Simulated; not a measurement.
# PaS (CsCl type): the equilibrium volume, part 2 of 4

At what volume is PaS (CsCl type) free of pressure? The start comes from a prototype table, not from a measured structure.

DFT r²SCAN, scalar-relativistic, plane waves, PAW (the target; the first runs use scalar-relativistic PBE). The steps go on from the part before.

### 7 Next volume: 20.265 Å³/atom

Input file input.yaml:

```yaml
crystal:
  lattice:
    - [3.4349934056, 0.0, 0.0]
    - [0.0, 3.4349934056, 0.0]
    - [0.0, 0.0, 3.4349934056]
  atoms:
    - { symbol: Pa, position: [0.0, 0.0, 0.0], spin: 1.01 }
    - { symbol: S, position: [0.5, 0.5, 0.5] }
basis:
  ecutwfc: 500
  ecutrho_ratio: 4
kpoints:
  mp_grid: { grid: [10, 10, 10] }
hamiltonian:
  xc: r2scan
scf:
  occupations: { method: gaussian, width: 0.05 }
output:
  forces: true
  stress: true
  eigenvalues: true
  populations: true
magnetization:
  spin_polarized: true
```

The program printed:

```text
Warning: where an SCF of this run starts from atoms to list the orders of its open shells, Pa (site 0, from 0) starts with 1.24 μB on its 5f shell, in the place of the 1.01 μB that the deck gives it: an open f shell starts with all that it can hold by Hund's first rule. To start from spheres of the given moment, type scf.initial_density.shell_occupations: []
Warning: RAYON_NUM_THREADS=2 ignored (pool sized by the plan → 2); use --threads N
Pa: projections on atomic orbitals take those of the free atom [Xe 4f14 5d10] 5f2 6s2 6p6 6d1 7s2, of charge +0.00 (hamiltonian.pseudopotentials.projection_atoms); the dataset's partial waves leave at most 6.5e-5 of an orbital's norm unspanned inside its sphere
band count auto-derived: 19 (N_el = 19.0; filled up to band 10; 15 by the electrons, moments and atoms)
Engine: dft, x86_64-unknown-linux-gnu
Pseudopotentials: kind: paw
Pseudopotential: Pa, paw, valence charge 13, recommended cutoff 500 eV (meta_gga), Pa.paw
Pseudopotential: S, paw, valence charge 6, recommended cutoff 500 eV (meta_gga), S.paw
Functional definition: r2SCAN
  parameter k0 = 0.174
  parameter k1 = 0.065
  parameter a1 = 4.9479
  exchange = r2scan_x(k0 = k0, k1 = k1, a1 = a1)
  correlation = r2scan_c
Crystal: 2 atoms, lattice volume = 40.530 Å³
Basis set: ecut = 500 eV, 1021 PW (Γ), exchange–correlation on 108×108×108 points (64 copies of the dense FFT grid, shifted against one another)
Bands: 19, of which v1, the nominal top of the filled ones, is band 10 counted from 1 (9 counted from 0)
Symmetry: 48 space group operations
Space group: Pm-3m (ITA 221), of the structure as read, at distance tolerance 3.4e-5 Å
Magnetic group: BNS 221.92 (UNI 1594), of the structure as read, at distance tolerance 3.4e-5 Å
k-points: 56 of 1000
Non-local potential: Pa, projectors of the file, l = 0: 3, l = 1: 2, l = 2: 2, l = 3: 3
Non-local potential: S, projectors of the file, l = 0: 2, l = 1: 2, l = 2: 2
PAW form: soft (Blöchl's): semilocal exchange-correlation on the pseudo side does not see the compensation charge
PAW frozen core: Pa, regenerated for the run's functional (the file was generated under x = pbe(κ = 0.804, μ = 0.2195149727645171), c = pbe(β = 0.06672455060314922))
PAW frozen core: S, regenerated for the run's functional (the file was generated under x = pbe(κ = 0.804, μ = 0.2195149727645171), c = pbe(β = 0.06672455060314922))
PAW one-centre angular grid: Pa, 2702 points (default); XC on 160 Gauss nodes
PAW one-centre angular grid: S, 302 points (default); XC on 160 Gauss nodes
Initial density: superposition of atomic densities (chi_scale 0.1, normalization cell, long waves kept (reshape's long-wave potential 0.00 eV rms))
Starting moments: Σ|m| = 1.01 μB on 1 of 2 sites
Initial wavefunctions: pseudopotential atomic-orbital guess
Functional: x = r2scan, c = r2scan; τ floored in thin density (d = 2e-4 eV/Å³)
SCF iter   1: F=—  HF=-14565.946025 eV  |F-HF|=—  |Δ(HF+E_count)|=         —  Δρ=3.85e-2 (↑3.85e-2 ↓2.53e-2)  dr2=8.50e-1  dr2_τ=9.71e-3  dr2_m=2.16e-1  M=0.786 μB ∫|m|=0.816 μB  β_m=0.82  ethr=3.10e-3  ⟨swp⟩=5.6  Hψ=10938  notcnv=0
Mixer restart at iter 1: flushing history
preconditioner: auto → none  [metal: Δε(μ)=0.005 eV  Ē_g=12.652 eV  σ=0.050 eV  W_gap=0.06  n_scr=6 (ndim 8)  ℏωp=24.0 eV  f_vac=0.000  D(μ)=3.26/eV (n_scr^D=32)  sad-step TF]
SCF iter   2: F=—  HF=-14565.966362 eV  |F-HF|=—  |Δ(HF+E_count)|=   2.03e-2  Δρ=1.89e-2 (↑1.89e-2 ↓1.40e-2)  dr2=3.82e-1  dr2_τ=1.32e-3  dr2_m=1.11e-2  M=0.796 μB ∫|m|=0.823 μB  β_m=0.60  ethr=3.10e-3  ⟨swp⟩=2.0  Hψ=3807  notcnv=0  defer=216  κ⁻¹=1.0e0(r=1)
SCF iter   3: F=—  HF=-14565.932877 eV  |F-HF|=—  |Δ(HF+E_count)|=   3.35e-2  Δρ=1.09e-2 (↑8.50e-3 ↓1.09e-2)  dr2=5.54e-2  dr2_τ=6.20e-4  dr2_m=1.74e-2  M=0.882 μB ∫|m|=0.906 μB  β_m=1.00  ethr=2.01e-3  ⟨swp⟩=2.0  Hψ=3431  notcnv=0  defer=220  κ⁻¹=4.5e-2(r=2)
SCF iter   4: F=—  HF=-14565.992143 eV  |F-HF|=—  |Δ(HF+E_count)|=   5.93e-2  Δρ=3.88e-3 (↑3.88e-3 ↓3.21e-3)  dr2=8.59e-3  dr2_τ=1.88e-4  dr2_m=2.10e-3  M=1.049 μB ∫|m|=1.078 μB  β_m=1.00  ethr=2.92e-4  ⟨swp⟩=2.3  Hψ=4361  notcnv=0  defer=223  κ⁻¹=9.4e-3(r=3)
SCF iter   5: F=—  HF=-14565.995919 eV  |F-HF|=—  |Δ(HF+E_count)|=   3.78e-3  Δρ=2.38e-3 (↑2.38e-3 ↓1.73e-3)  dr2=3.76e-3  dr2_τ=2.97e-5  dr2_m=2.52e-4  M=1.089 μB ∫|m|=1.123 μB  β_m=1.00  ethr=4.52e-5  ⟨swp⟩=1.9  Hψ=2655  notcnv=0  defer=222  κ⁻¹=1.7e-3(r=4)
SCF iter   6: F=—  HF=-14566.004123 eV  |F-HF|=—  |Δ(HF+E_count)|=   8.20e-3  Δρ=1.87e-3 (↑1.87e-3 ↓9.29e-4)  dr2=1.34e-3  dr2_τ=2.47e-5  dr2_m=4.23e-4  M=1.179 μB ∫|m|=1.218 μB  β_m=1.00  ethr=1.98e-5  ⟨swp⟩=2.3  Hψ=3835  notcnv=0  defer=222  κ⁻¹=2.2e-4(r=5)
SCF iter   7: F=—  HF=-14566.009322 eV  |F-HF|=—  |Δ(HF+E_count)|=   5.20e-3  Δρ=1.49e-3 (↑1.49e-3 ↓8.10e-4)  dr2=7.67e-4  dr2_τ=1.91e-5  dr2_m=3.14e-4  M=1.264 μB ∫|m|=1.305 μB  β_m=1.00  ethr=7.06e-6  ⟨swp⟩=2.0  Hψ=3964  notcnv=0  defer=222  κ⁻¹=7.4e-5(r=6)
SCF iter   8: F=—  HF=-14566.020277 eV  |F-HF|=—  |Δ(HF+E_count)|=   1.10e-2  Δρ=6.84e-4 (↑4.44e-4 ↓6.84e-4)  dr2=9.15e-5  dr2_τ=4.02e-6  dr2_m=7.53e-5  M=1.414 μB ∫|m|=1.467 μB  β_m=1.00  ethr=4.04e-6  ⟨swp⟩=2.1  Hψ=4044  notcnv=0  defer=222  κ⁻¹=3.1e-5(r=7)
SCF iter   9: F=—  HF=-14566.023342 eV  |F-HF|=—  |Δ(HF+E_count)|=   3.07e-3  Δρ=3.43e-4 (↑3.43e-4 ↓2.41e-4)  dr2=6.80e-5  dr2_τ=9.37e-7  dr2_m=4.27e-6  M=1.446 μB ∫|m|=1.501 μB  β_m=1.00  ethr=4.82e-7  ⟨swp⟩=2.0  Hψ=4105  notcnv=0  defer=222  κ⁻¹=8.4e-6(r=8)
SCF iter  10: F=—  HF=-14566.026249 eV  |F-HF|=—  |Δ(HF+E_count)|=   2.91e-3  Δρ=3.55e-4 (↑2.17e-4 ↓3.55e-4)  dr2=1.45e-5  dr2_τ=1.17e-6  dr2_m=2.42e-5  M=1.505 μB ∫|m|=1.563 μB  β_m=1.00  ethr=3.58e-7  ⟨swp⟩=3.3  Hψ=4780  notcnv=0  defer=221  κ⁻¹=7.3e-6(r=8)
SCF iter  11: F=—  HF=-14566.026889 eV  |F-HF|=—  |Δ(HF+E_count)|=   6.40e-4  Δρ=1.20e-4 (↑1.20e-4 ↓1.08e-4)  dr2=1.19e-5  dr2_τ=1.85e-7  dr2_m=5.53e-7  M=1.519 μB ∫|m|=1.577 μB  β_m=1.00  ethr=7.62e-8  ⟨swp⟩=2.0  Hψ=3309  notcnv=0  defer=220  κ⁻¹=1.4e-5(r=8)
SCF iter  12: F=—  HF=-14566.027544 eV  |F-HF|=—  |Δ(HF+E_count)|=   6.55e-4  Δρ=2.02e-4 (↑1.13e-4 ↓2.02e-4)  dr2=5.03e-6  dr2_τ=3.15e-7  dr2_m=7.49e-6  M=1.547 μB ∫|m|=1.606 μB  β_m=1.00  ethr=6.27e-8  ⟨swp⟩=3.5  Hψ=4438  notcnv=0  defer=220  κ⁻¹=1.4e-4(r=8)
SCF iter  13: F=—  HF=-14566.147124 eV  |F-HF|=—  |Δ(HF+E_count)|=         —  Δρ=1.01e-2 (↑1.01e-2 ↓3.83e-3)  dr2=1.18e-2  dr2_τ=1.39e-3  dr2_m=1.55e-2  M=1.433 μB ∫|m|=1.479 μB  β_m=1.00  ethr=2.65e-8  ⟨swp⟩=3.2  Hψ=4126  notcnv=0  defer=220
Mixer restart at iter 13: flushing history
SCF iter  14: F=—  HF=-14565.949314 eV  |F-HF|=—  |Δ(HF+E_count)|=         —  Δρ=2.22e-3 (↑1.56e-3 ↓2.22e-3)  dr2=7.57e-3  dr2_τ=8.72e-5  dr2_m=6.07e-4  M=1.380 μB ∫|m|=1.430 μB  β_m=1.00  ethr=2.63e-4  ⟨swp⟩=2.4  Hψ=3999  notcnv=0  defer=220
Mixer restart at iter 14: flushing history
SCF iter  15: F=—  HF=-14565.998211 eV  |F-HF|=—  |Δ(HF+E_count)|=         —  Δρ=4.71e-3 (↑4.71e-3 ↓2.93e-3)  dr2=2.20e-2  dr2_τ=4.85e-4  dr2_m=1.65e-3  M=1.397 μB ∫|m|=1.442 μB  ethr=2.63e-4  ⟨swp⟩=2.8  Hψ=4222  notcnv=0  defer=199
Mixer restart at iter 15: flushing history
SCF iter  16: F=—  HF=-14566.027824 eV  |F-HF|=—  |Δ(HF+E_count)|=         —  Δρ=7.85e-5 (↑5.66e-5 ↓7.85e-5)  dr2=2.43e-6  dr2_τ=4.80e-8  dr2_m=9.03e-7  M=1.567 μB ∫|m|=1.627 μB  β_m=1.00  ethr=2.65e-8  ⟨swp⟩=3.8  Hψ=6554  notcnv=0  defer=209
SCF iter  17: F=—  HF=-14566.027840 eV  |F-HF|=—  |Δ(HF+E_count)|=   1.59e-5  Δρ=6.94e-5 (↑6.94e-5 ↓6.44e-5)  dr2=2.48e-6  dr2_τ=5.88e-8  dr2_m=8.84e-7  M=1.570 μB ∫|m|=1.629 μB  β_m=1.00  ethr=1.28e-8  ⟨swp⟩=2.2  Hψ=4053  notcnv=0  defer=206  κ⁻¹=1.0e0(r=1)
SCF iter  18: F=—  HF=-14566.027846 eV  |F-HF|=—  |Δ(HF+E_count)|=   5.47e-6  Δρ=7.34e-5 (↑7.34e-5 ↓6.30e-5)  dr2=2.76e-6  dr2_τ=6.07e-8  dr2_m=9.15e-7  M=1.571 μB ∫|m|=1.630 μB  β_m=1.00  ethr=1.28e-8  ⟨swp⟩=1.3  Hψ=2168  notcnv=0  defer=206  κ⁻¹=4.7e-2(r=2)
SCF iter  19: F=—  HF=-14566.027819 eV  |F-HF|=—  |Δ(HF+E_count)|=   2.69e-5  Δρ=9.98e-5 (↑9.98e-5 ↓6.79e-5)  dr2=3.86e-6  dr2_τ=8.90e-8  dr2_m=1.64e-6  M=1.567 μB ∫|m|=1.626 μB  β_m=1.00  ethr=1.28e-8  ⟨swp⟩=2.0  Hψ=3211  notcnv=0  defer=206  κ⁻¹=1.5e-2(r=3)
SCF iter  20: F=—  HF=-14566.027912 eV  |F-HF|=—  |Δ(HF+E_count)|=   9.27e-5  Δρ=9.70e-5 (↑9.70e-5 ↓4.96e-5)  dr2=3.86e-6  dr2_τ=6.88e-8  dr2_m=1.27e-6  M=1.583 μB ∫|m|=1.643 μB  β_m=1.00  ethr=1.28e-8  ⟨swp⟩=3.2  Hψ=3845  notcnv=0  defer=207  κ⁻¹=4.3e-3(r=4)
SCF iter  21: F=—  HF=-14566.027994 eV  |F-HF|=—  |Δ(HF+E_count)|=   8.20e-5  Δρ=6.39e-5 (↑6.39e-5 ↓3.57e-5)  dr2=1.54e-6  dr2_τ=3.37e-8  dr2_m=5.34e-7  M=1.604 μB ∫|m|=1.664 μB  β_m=1.00  ethr=1.28e-8  ⟨swp⟩=3.3  Hψ=4101  notcnv=0  defer=210  κ⁻¹=6.3e-4(r=5)
SCF iter  22: F=—  HF=-14566.028042 eV  |F-HF|=—  |Δ(HF+E_count)|=   4.88e-5  Δρ=4.76e-5 (↑4.76e-5 ↓2.43e-5)  dr2=6.12e-7  dr2_τ=1.77e-8  dr2_m=3.19e-7  M=1.620 μB ∫|m|=1.680 μB  β_m=1.00  ethr=8.11e-9  ⟨swp⟩=3.2  Hψ=4094  notcnv=0  defer=212  κ⁻¹=5.0e-4(r=6)
SCF iter  23: F=—  HF=-14566.028076 eV  |F-HF|=—  |Δ(HF+E_count)|=   3.39e-5  Δρ=1.31e-5 (↑1.31e-5 ↓8.17e-6)  dr2=4.33e-8  dr2_τ=1.93e-9  dr2_m=2.79e-8  M=1.639 μB ∫|m|=1.700 μB  β_m=1.00  ethr=3.22e-9  ⟨swp⟩=3.1  Hψ=4273  notcnv=0  defer=220  κ⁻¹=3.8e-4(r=7)
SCF iter  24: F=—  HF=-14566.028082 eV  |F-HF|=—  |Δ(HF+E_count)|=   6.04e-6  Δρ=9.79e-6 (↑9.79e-6 ↓4.70e-6)  dr2=3.82e-8  dr2_τ=1.00e-9  dr2_m=1.44e-8  M=1.646 μB ∫|m|=1.706 μB  β_m=1.00  ethr=2.28e-10  ⟨swp⟩=3.3  Hψ=4306  notcnv=0  defer=220  κ⁻¹=3.6e-4(r=8)
SCF iter  25: F=—  HF=-14566.028086 eV  |F-HF|=—  |Δ(HF+E_count)|=   3.75e-6  Δρ=3.13e-6 (↑3.13e-6 ↓1.89e-6)  dr2=8.00e-9  dr2_τ=1.04e-10  dr2_m=1.08e-9  M=1.653 μB ∫|m|=1.714 μB  β_m=1.00  ethr=2.01e-10  ⟨swp⟩=3.4  Hψ=4368  notcnv=0  defer=222  κ⁻¹=2.0e-4(r=8)
SCF iter  26: F=—  HF=-14566.028086 eV  |F-HF|=—  |Δ(HF+E_count)|=   3.07e-8  Δρ=2.05e-6 (↑2.05e-6 ↓1.55e-6)  dr2=1.29e-9  dr2_τ=4.77e-11  dr2_m=5.26e-10  M=1.653 μB ∫|m|=1.714 μB  β_m=1.00  ethr=4.21e-11  ⟨swp⟩=2.0  Hψ=3198  notcnv=0  defer=222  κ⁻¹=2.0e-4(r=8)
SCF iter  27: F=—  HF=-14566.028086 eV  |F-HF|=—  |Δ(HF+E_count)|=   2.38e-7  Δρ=1.16e-6 (↑1.16e-6 ↓8.98e-7)  dr2=5.25e-10  dr2_τ=1.20e-11  dr2_m=1.28e-10  M=1.654 μB ∫|m|=1.715 μB  β_m=1.00  ethr=6.81e-12  ⟨swp⟩=3.6  Hψ=4592  notcnv=0  defer=222  κ⁻¹=5.3e-5(r=8)
iter 28 did not close the SCF: its close was put off for a magnetic moment that had not settled (scf_convergence_deferred on its scf_iter line)
SCF iter  28: F=-14566.028086 eV  HF=-14566.028086 eV  |F-HF|=1.26e-8  |Δ(HF+E_count)|=   4.29e-8  Δρ=7.25e-6 (↑7.25e-6 ↓2.50e-6)  dr2=2.44e-8  dr2_τ=3.66e-10  dr2_m=6.45e-9  M=1.655 μB ∫|m|=1.716 μB  β_m=1.00  ethr=2.76e-12  ⟨swp⟩=5.6  Hψ=9901  notcnv=0  κ⁻¹=1.9e-5(r=8)
SCF iter  29: F=-14566.028086 eV  HF=-14566.028086 eV  |F-HF|=3.09e-10  |Δ(HF+E_count)|=   7.69e-9  Δρ=1.36e-6 (↑1.36e-6 ↓4.47e-7)  dr2=7.98e-10  dr2_τ=1.32e-11  dr2_m=2.42e-10  M=1.655 μB ∫|m|=1.716 μB  ethr=2.76e-12  ⟨swp⟩=1.6  Hψ=7467  notcnv=0
SCF 1 converged in 29 iterations: F = -14566.028086 eV  dr2 = 7.98e-10
Symmetry: 16 space group operations
k-points: 126 of 1000
Initial density: read from a saved state, or passed on in memory by an earlier SCF of this step, an earlier step, the calling program or the single point that the run made first
Starting moments: Σ|m| = 1.01 μB on 1 of 2 sites; this step starts from the density that it was given
Initial wavefunctions: those read from a saved state, or passed on in memory by an earlier step or the calling program
iter 1 solved again at ethr=4.20e-12 eV; its pass at ethr=5.26e-6 eV (dr2=7.99e-10 eV) is discarded
SCF iter   1: F=—  HF=-14566.028086 eV  |F-HF|=—  |Δ(HF+E_count)|=         —  Δρ=1.36e-6 (↑1.36e-6 ↓4.47e-7)  dr2=7.99e-10  dr2_τ=1.31e-11  dr2_m=2.42e-10  M=1.655 μB ∫|m|=1.716 μB  ethr=4.20e-12  ⟨swp⟩=1.0  Hψ=28900  notcnv=0
preconditioner: auto → none  [metal: Δε(μ)=0.002 eV  Ē_g=12.817 eV  σ=0.050 eV  W_gap=0.03  n_scr=6 (ndim 8)  ℏωp=24.0 eV  f_vac=0.000  D(μ)=4.02/eV (n_scr^D=56)]
SCF iter   2: F=—  HF=-14566.059355 eV  |F-HF|=—  |Δ(HF+E_count)|=   3.13e-2  Δρ=1.38e-3 (↑1.38e-3 ↓9.24e-4)  dr2=5.17e-5  dr2_τ=8.20e-6  dr2_m=4.60e-4  M=1.556 μB ∫|m|=1.616 μB  ethr=5.26e-6  ⟨swp⟩=1.0  Hψ=26945  notcnv=0
SCF iter   3: F=—  HF=-14566.063418 eV  |F-HF|=—  |Δ(HF+E_count)|=   4.06e-3  Δρ=1.69e-4 (↑1.69e-4 ↓9.77e-5)  dr2=2.04e-5  dr2_τ=2.13e-7  dr2_m=4.35e-6  M=1.542 μB ∫|m|=1.601 μB  ethr=3.16e-6  ⟨swp⟩=1.0  Hψ=14680  notcnv=0
SCF iter   4: F=—  HF=-14566.063455 eV  |F-HF|=—  |Δ(HF+E_count)|=   3.69e-5  Δρ=1.85e-5 (↑1.45e-5 ↓1.85e-5)  dr2=4.17e-7  dr2_τ=3.78e-9  dr2_m=4.39e-8  M=1.544 μB ∫|m|=1.603 μB  ethr=1.39e-7  ⟨swp⟩=1.0  Hψ=12870  notcnv=0
SCF iter   5: F=-14566.063455 eV  HF=-14566.063455 eV  |F-HF|=1.22e-10  |Δ(HF+E_count)|=   3.62e-7  Δρ=2.36e-6 (↑2.36e-6 ↓1.55e-6)  dr2=5.31e-9  dr2_τ=4.50e-11  dr2_m=6.61e-10  M=1.545 μB ∫|m|=1.604 μB  ethr=5.26e-10  ⟨swp⟩=1.1  Hψ=12658  notcnv=0
SCF iter   6: F=-14566.063455 eV  HF=-14566.063455 eV  |F-HF|=9.46e-11  |Δ(HF+E_count)|=  9.09e-11  Δρ=2.35e-6 (↑2.35e-6 ↓1.56e-6)  dr2=5.30e-9  dr2_τ=4.54e-11  dr2_m=6.59e-10  M=1.545 μB ∫|m|=1.604 μB  ethr=2.79e-11  ⟨swp⟩=1.1  Hψ=15004  notcnv=0
SCF 2 converged in 6 iterations: F = -14566.063455 eV  dr2 = 5.30e-9
iter 1 solved again at ethr=2.77e-11 eV; its pass at ethr=3.10e-3 eV (dr2=5.26e-9 eV) is discarded
SCF iter   1: F=-14566.063455 eV  HF=-14566.063455 eV  |F-HF|=1.00e-10  |Δ(HF+E_count)|=         —  Δρ=2.35e-6 (↑2.35e-6 ↓1.56e-6)  dr2=5.30e-9  dr2_τ=4.53e-11  dr2_m=6.59e-10  M=1.545 μB ∫|m|=1.604 μB  β_m=1.20  ethr=2.77e-11  ⟨swp⟩=1.7  Hψ=24394  notcnv=0
preconditioner: auto → none  [metal: Δε(μ)=0.001 eV  Ē_g=12.884 eV  σ=0.050 eV  W_gap=0.01  n_scr=6 (ndim 8)  ℏωp=24.0 eV  f_vac=0.000  D(μ)=2.42/eV (n_scr^D=26)]
SCF iter   2: F=-14566.063455 eV  HF=-14566.063455 eV  |F-HF|=1.98e-10  |Δ(HF+E_count)|=   3.73e-9  Δρ=1.10e-6 (↑9.10e-7 ↓1.10e-6)  dr2=1.10e-9  dr2_τ=1.34e-11  dr2_m=1.07e-10  M=1.545 μB ∫|m|=1.604 μB  ethr=2.77e-11  ⟨swp⟩=4.7  Hψ=14281  notcnv=0
SCF 3 converged in 2 iterations: F = -14566.063455 eV  dr2 = 1.10e-9
SCF converged after 2 iterations
Magnetization: 1.5451 μB (10.2726 up, 8.7274 down)
Absolute magnetization: 1.6042 μB (∫|ρ↑−ρ↓|, with the PAW one-centre terms)
Spin contamination: 0.0253 ħ² per cell (⟨S²⟩ above its minimum at these occupations)
Per-site moments (μB) at R_I (Å): [(1.1736557624472206, 1.22710151482117), (-0.014323621881164011, 1.22710151482117)]
Free energy (F): -14566.063455 eV
Harris-Foulkes:  -14566.063455 eV  (|F-HF|=1.98e-10)
Internal energy: -14566.060429 eV  (E = F + TS)
E sigma→0 (E₀):  -14566.061942 eV
Entropy (-TS):   -0.003026 eV (-1.513 meV/atom)
Fermi energy:    17.249143 eV
--- Per-component energies (eV) ---
  E_band       = 59.671271
  E_kinetic    = 359.362412
  E_local      = -373.775039  (includes V_loc(G=0)·N_el)
  E_nonlocal   = 221.678644
  E_hartree    = 118.269038
  E_xc         = -312.268409
  E_vxc        = -289.183422  (∫ρ·V_xc dr)
  E_paw        = -13098.054708  (= ΣΔE_a)
  E_vpaw       = -109.085177  (= ΣTr[D̂ρ^β])
  E_aug_tail   = 0.000003  (compensation charges beyond the density's cutoff)
  E_vtau       = 14.136118  (kinetic-family band-sum trace: ∫τ·v_τ [+ j·A + Jᵃ·Aᵃ] dr)
  E_ewald      = -1481.359549
  E_core_change = 0.087178  (= ΣΔE_core)
  E_smearing   = -0.003026  (= −TS)
  E_closure    = -0.000000  (closes the sum)
  Σ components = -14566.063455   (vs F -14566.063455, Δ=0.00e0)
--- Forces (eV/Å), atoms counted from 1 ---
  atom   1  Pa     0.00000000     0.00000000     0.00000000
  atom   2  S     -0.00000000     0.00000000     0.00000000
  max |Σ_I F_I| component: 7.89e-31 eV/Å
--- Stress (GPa, compression-positive) ---
        0.123456      -0.000000       0.000000
       -0.000000       3.202119       0.000000
        0.000000       0.000000       3.202119
  P = ⅓ Tr σ = 2.1759 GPa (21.759 kbar)
--- Band table (eV; the first three rows and the last of 252) ---
  k-point 0 ↑: bands = ["-26.3690", "-2.0021", "-1.9598", "-1.9598", "1.1908", "13.6500", "13.6500", "13.7429", "13.8362", "14.0615", "17.7727", "17.7727", "18.1914", "18.2615", "18.8631", "18.8631", "19.2087", "19.6691", "21.8486"]
  k-point 1 ↑: bands = ["-26.3579", "-2.2745", "-1.9814", "-1.9388", "1.4634", "12.9144", "13.5714", "13.6529", "14.0777", "14.4501", "17.7098", "17.7326", "18.1433", "18.2572", "18.7950", "18.8709", "19.5460", "19.8365", "21.9779"]
  k-point 2 ↑: bands = ["-26.3286", "-2.9393", "-1.9265", "-1.8830", "2.0465", "11.7158", "13.3562", "13.4119", "14.3222", "15.3723", "17.5244", "17.6191", "18.0272", "18.2473", "18.7239", "19.1335", "19.3617", "21.0644", "22.3218"]
  k-point 125 ↓: bands = ["-25.3419", "-2.5220", "-2.4726", "-2.4726", "2.8973", "9.6882", "9.7000", "9.7000", "18.4726", "18.9727", "18.9727", "19.2155", "19.3230", "19.4056", "19.4056", "24.4644", "24.5500", "24.5500", "24.7202"]
--- Löwdin populations: 2 sites ---
  site symbol       q [e]    m [muB]
     0     Pa     13.1114     1.5871
     1      S      5.8228    -0.0511
  spilling = 0.003460 (of n_electrons = 19.000000)
```

It took 47 s on 2 threads of an x86-64 CPU, shared host; peak memory 0.89 GiB.

In short: volume 20.265 Å³/atom, pressure 2.18 GPa, metallic, moments in the atoms' spheres Pa 1.17 μB.

(Continued in part 3 of 4.)
